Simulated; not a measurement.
# NbCl2: one candidate structure, part 3 of 3

Where does NbCl2 go from the start given, B2Ru type (Pmmn, No. 59)?

DFT PBE, scalar-relativistic, plane waves, PAW.

**5. Changed: pseudopotentials.kind nc**

File input.yaml:

```yaml
crystal:
  lattice:
    - [-1.981484344, 2.6795732554, 3.2883899207]
    - [1.981484344, -2.6795732554, 3.2883899207]
    - [1.981484344, 2.6795732554, -3.2883899207]
  atoms:
    - { symbol: Nb, position: [0.0, 0.0, 0.0], spin: 2.09 }
    - { symbol: Cl, position: [0.7506657733, 0.2506657733, 0.5] }
    - { symbol: Cl, position: [0.2493342267, 0.7493342267, 0.5] }
basis:
  ecutwfc: 420
kpoints:
  mp_grid: { grid: [14, 14, 14] }
hamiltonian:
  xc: pbe
  pseudopotentials: { kind: nc }
scf:
  occupations: { method: gaussian, width: 0.1 }
output:
  forces: true
  eigenvalues: true
  stress: true
magnetization:
  spin_polarized: true
```

The run is started by

```
$ dft run input.yaml --threads 1 --pin off --max-ram 2560MiB --backend cpu --events-out ev --progress --plain --runs-dir out
```

The log of the run:

```text
Warning: basis.ecutwfc = 420 eV is below the records' recommended 1115.666836 eV, and the density's cutoff is lower with it unless basis.ecutrho_ratio is high enough to keep the records' density cutoff: compare with a run at a higher cutoff
Warning: RAYON_NUM_THREADS=1 ignored (pool sized by the plan → 1); use --threads N
Engine: dft, aarch64-unknown-linux-gnu
Pseudopotentials: kind: nc
Pseudopotential: Nb, nc, valence charge 13, recommended cutoff 1115.666836 eV (normal), Nb.nc.paw
Pseudopotential: Cl, nc, valence charge 7, recommended cutoff 789.130201 eV (normal), Cl.nc.paw (PseudoDojo's, or run here from an input of PseudoDojo's: the run reads no file of this project's for it)
Functional definition: PBE
  parameter kappa = 0.804
  parameter beta = 0.06672455060314922
  exchange = pbe_x(kappa = kappa, mu = beta*pi^2/3)
  correlation = pbe_c(beta = beta)
Crystal: 3 atoms, lattice volume = 69.839 Å³
Basis set: ecut = 420 eV, 1341 PW (Γ), exchange–correlation on 64×64×64 points (8 copies of the dense FFT grid, shifted against one another)
Bands: 19, of which v1, the nominal top of the filled ones, is band 14 counted from 1 (13 counted from 0)
Symmetry: 8 space group operations
Space group: Immm (ITA 71), of the structure as read, at distance tolerance 4.1e-5 Å
Magnetic group: BNS 71.533 (UNI 631), of the structure as read, at distance tolerance 4.1e-5 Å
k-points: 428 of 2744
Non-local potential: Nb, projectors of the file, l = 0: 2, l = 1: 2, l = 2: 2, l = 3: 1
Non-local potential: Cl, projectors of the file, l = 0: 2, l = 1: 2, l = 2: 2
Initial density: superposition of atomic densities (chi_scale 0.1, normalization cell, long waves kept (reshape's long-wave potential 0.00 eV rms))
Starting moments: Σ|m| = 2.09 μB on 1 of 3 sites
Initial wavefunctions: pseudopotential atomic-orbital guess
Functional: x = pbe(κ = 0.804, μ = 0.2195149727645171), c = pbe(β = 0.06672455060314922)
SCF iter   1: F=—  HF=-2694.150318 eV  |F-HF|=—  |Δ(HF+E_count)|=         —  Δρ=4.41e-2 (↑4.41e-2 ↓3.25e-2)  dr2=3.39e0  dr2_m=3.83e-1  M=2.740 μB ∫|m|=2.768 μB  β_m=1.00  ethr=3.10e-3  ⟨swp⟩=6.2  Hψ=87670  notcnv=0
preconditioner: auto → Kerker (q_TF=auto, 2.329 Å⁻¹)  [metal: Δε(μ)=0.001 eV  Ē_g=8.945 eV  σ=0.100 eV  W_gap=0.00  n_scr=14 (ndim 8)  ℏωp=19.4 eV  f_vac=0.027  D(μ)=3.03/eV (n_scr^D=24)]
spin=Collinear: Kerker preconditioning applied to the charge; magnetization (m = ρ↑ − ρ↓) channel mixes plain (no charge-response kernel on spin).
SCF iter   2: F=—  HF=-2694.158178 eV  |F-HF|=—  |Δ(HF+E_count)|=   7.86e-3  Δρ=2.50e-2 (↑2.50e-2 ↓1.52e-2)  dr2=1.19e0  dr2_m=4.14e-2  M=3.000 μB ∫|m|=3.050 μB  β_m=1.00  ethr=3.10e-3  ⟨swp⟩=3.4  Hψ=38048  notcnv=0  defer=531
spin-set hold released at iteration 2 (site moments show no strong build): the magnetisation degrees of freedom join the quasi-Newton model from the next iteration; the mixer history was kept
SCF iter   3: F=—  HF=-2693.958069 eV  |F-HF|=—  |Δ(HF+E_count)|=   2.00e-1  Δρ=8.55e-3 (↑8.55e-3 ↓5.90e-3)  dr2=1.15e-1  dr2_m=4.05e-3  M=3.000 μB ∫|m|=3.059 μB  β_m=0.30  ethr=3.10e-3  ⟨swp⟩=3.1  Hψ=28474  notcnv=0  defer=580
SCF iter   4: F=—  HF=-2693.948537 eV  |F-HF|=—  |Δ(HF+E_count)|=   9.53e-3  Δρ=5.10e-3 (↑5.10e-3 ↓3.96e-3)  dr2=5.40e-2  dr2_m=1.88e-3  M=3.000 μB ∫|m|=3.062 μB  β_m=0.65  ethr=4.26e-4  ⟨swp⟩=1.5  Hψ=20938  notcnv=0  defer=602
SCF iter   5: F=—  HF=-2693.941657 eV  |F-HF|=—  |Δ(HF+E_count)|=   6.88e-3  Δρ=1.29e-3 (↑1.29e-3 ↓1.23e-3)  dr2=4.78e-3  dr2_m=3.26e-5  M=3.000 μB ∫|m|=3.069 μB  β_m=0.82  ethr=2.00e-4  ⟨swp⟩=2.1  Hψ=24925  notcnv=0  defer=614
SCF iter   6: F=—  HF=-2693.944703 eV  |F-HF|=—  |Δ(HF+E_count)|=   3.05e-3  Δρ=5.08e-4 (↑5.08e-4 ↓4.47e-4)  dr2=9.35e-4  dr2_m=2.11e-5  M=3.000 μB ∫|m|=3.069 μB  β_m=0.91  ethr=1.77e-5  ⟨swp⟩=2.0  Hψ=22982  notcnv=0  defer=619
SCF iter   7: F=—  HF=-2693.946061 eV  |F-HF|=—  |Δ(HF+E_count)|=   1.36e-3  Δρ=1.58e-4 (↑1.30e-4 ↓1.58e-4)  dr2=5.13e-5  dr2_m=4.43e-6  M=3.000 μB ∫|m|=3.069 μB  β_m=0.96  ethr=3.46e-6  ⟨swp⟩=2.0  Hψ=22888  notcnv=0  defer=628
SCF iter   8: F=—  HF=-2693.946247 eV  |F-HF|=—  |Δ(HF+E_count)|=   1.85e-4  Δρ=3.89e-5 (↑3.89e-5 ↓2.82e-5)  dr2=3.13e-6  dr2_m=1.21e-7  M=3.000 μB ∫|m|=3.068 μB  β_m=0.98  ethr=1.90e-7  ⟨swp⟩=2.4  Hψ=26906  notcnv=0  defer=626
SCF iter   9: F=—  HF=-2693.946250 eV  |F-HF|=—  |Δ(HF+E_count)|=   3.38e-6  Δρ=1.59e-5 (↑1.59e-5 ↓1.06e-5)  dr2=3.54e-7  dr2_m=3.57e-8  M=3.000 μB ∫|m|=3.068 μB  β_m=0.99  ethr=1.16e-8  ⟨swp⟩=2.3  Hψ=23983  notcnv=0  defer=626
SCF iter  10: F=-2693.946250 eV  HF=-2693.946250 eV  |F-HF|=5.36e-9  |Δ(HF+E_count)|=   4.11e-7  Δρ=3.50e-6 (↑3.50e-6 ↓2.03e-6)  dr2=1.91e-8  dr2_m=1.20e-9  M=3.000 μB ∫|m|=3.068 μB  ethr=3.70e-10  ⟨swp⟩=9.4  Hψ=82763  notcnv=0
SCF 1 converged in 10 iterations: F = -2693.946250 eV  dr2 = 1.91e-8
SCF converged after 10 iterations
Magnetization: 3.0000 μB (15.0000 up, 12.0000 down)
Absolute magnetization: 3.0680 μB (∫|ρ↑−ρ↓|)
Spin contamination: 0.0153 ħ² per cell (⟨S²⟩ above its minimum at these occupations)
Per-site moments (μB) at R_I (Å): [(1.9091526425983578, 1.060957518276038), (0.014967689572290036, 1.060957518276038), (0.014967689572289843, 1.060957518276038)]
Free energy (F): -2693.946250 eV
Harris-Foulkes:  -2693.946250 eV  (|F-HF|=5.36e-9)
Internal energy: -2693.936607 eV  (E = F + TS)
E sigma→0 (E₀):  -2693.941429 eV
Entropy (-TS):   -0.009643 eV (-3.214 meV/atom)
Fermi energy:    8.795659 eV
--- Per-component energies (eV) ---
  E_band       = -199.605667
  E_kinetic    = 793.266316
  E_local      = -1861.786206  (includes V_loc(G=0)·N_el)
  E_nonlocal   = 336.857085
  E_hartree    = 504.086273
  E_xc         = -704.386042
  E_vxc        = -476.112427  (∫ρ·V_xc dr)
  E_ewald      = -1761.974035
  E_smearing   = -0.009643  (= −TS)
  E_closure    = 0.000000  (closes the sum)
  Σ components = -2693.946250   (vs F -2693.946250, Δ=0.00e0)
--- Forces (eV/Å), atoms counted from 1 ---
  atom   1  Nb     0.00000000    -0.00000000     0.00000000
  atom   2  Cl     0.00000000    -0.00000000    -0.04408046
  atom   3  Cl     0.00000000     0.00000000     0.04408046
  max |Σ_I F_I| component: 6.94e-18 eV/Å
--- Stress (GPa, compression-positive) ---
        0.584293      -0.000000      -0.000000
       -0.000000       0.175347       0.000000
       -0.000000       0.000000       0.409355
  P = ⅓ Tr σ = 0.3897 GPa (3.897 kbar)
--- Band table (eV; the first three rows and the last of 856) ---
  k-point 0 ↑: bands = ["-47.2781", "-23.4732", "-23.4548", "-23.4513", "-9.0207", "-7.6384", "1.7703", "1.9643", "2.0897", "4.2866", "4.5031", "4.9542", "7.2402", "7.5617", "8.9159", "9.7560", "10.9795", "11.1187", "11.4587"]
  k-point 1 ↑: bands = ["-47.2900", "-23.4881", "-23.4572", "-23.4511", "-8.9903", "-7.6665", "1.7944", "2.0159", "2.1506", "4.1119", "4.5008", "4.8072", "7.3019", "7.6191", "8.9776", "9.6860", "10.8637", "11.0753", "11.7465"]
  k-point 2 ↑: bands = ["-47.3025", "-23.5026", "-23.4693", "-23.4480", "-8.9002", "-7.7449", "1.8625", "2.0689", "2.4254", "3.5842", "4.4831", "4.5790", "7.4605", "7.6799", "9.1034", "9.4878", "10.6640", "11.2635", "12.2241"]
  k-point 427 ↓: bands = ["-45.7128", "-21.8898", "-21.7304", "-21.5549", "-8.2968", "-8.1878", "1.3760", "2.1433", "3.1467", "3.3836", "5.0295", "5.3410", "9.2194", "9.9994", "10.1015", "10.4465", "11.4313", "14.0491", "14.1154"]
```

Wall time 71 s (1 thread of Arm Neoverse V1, shared host); peak memory 0.81 GiB.

| run | ending | energy change | pressure (GPa) | gap (eV) | abs. moment (μB) | force (eV/Å) | cycles | time |
| --- | --- | --- | --- | --- | --- | --- | --- | --- |
| step 4 | converged | - | 0.0 | 0.00 | 3.07 | 0.00 | - | 4.8 min |
| variant | converged | not comparable | 0.4 | 0.00 | 3.07 | 0.04 | 10 | 71 s |

A change of potentials puts the total energy on another scale; the pressure goes from 0.0 to 0.4 GPa and the largest force goes from 0.00 to 0.04 eV/Å. The cutoff is far under what these potentials recommend, so these values carry a basis error that can be large.

**6. Results**

The summary covers parts 1 to 3. Changes of volume or cell count from the first structure of part 1.

Formation energies count from the elements, computed with the same settings in runs not shown here.

```
                          quantity                                                                      value
               cell (conventional)  a = 3.963 Å, b = 5.359 Å, c = 6.577 Å, α = 90.00°, β = 90.00°, γ = 90.00°
                       space group                                                              Immm (No. 71)
                            volume                                                              23.28 Å³/atom
                   gap on the mesh                                                               none (metal)
formation energy from the elements                                                             -0.469 eV/atom
                    largest moment                                                                    1.90 μB
```

**Reading.** The structure ended in another space group than at the start: Pmmn to Immm. With -0.47 eV/atom it lies under the elements, which doesn't yet make it stable against other compounds of them.
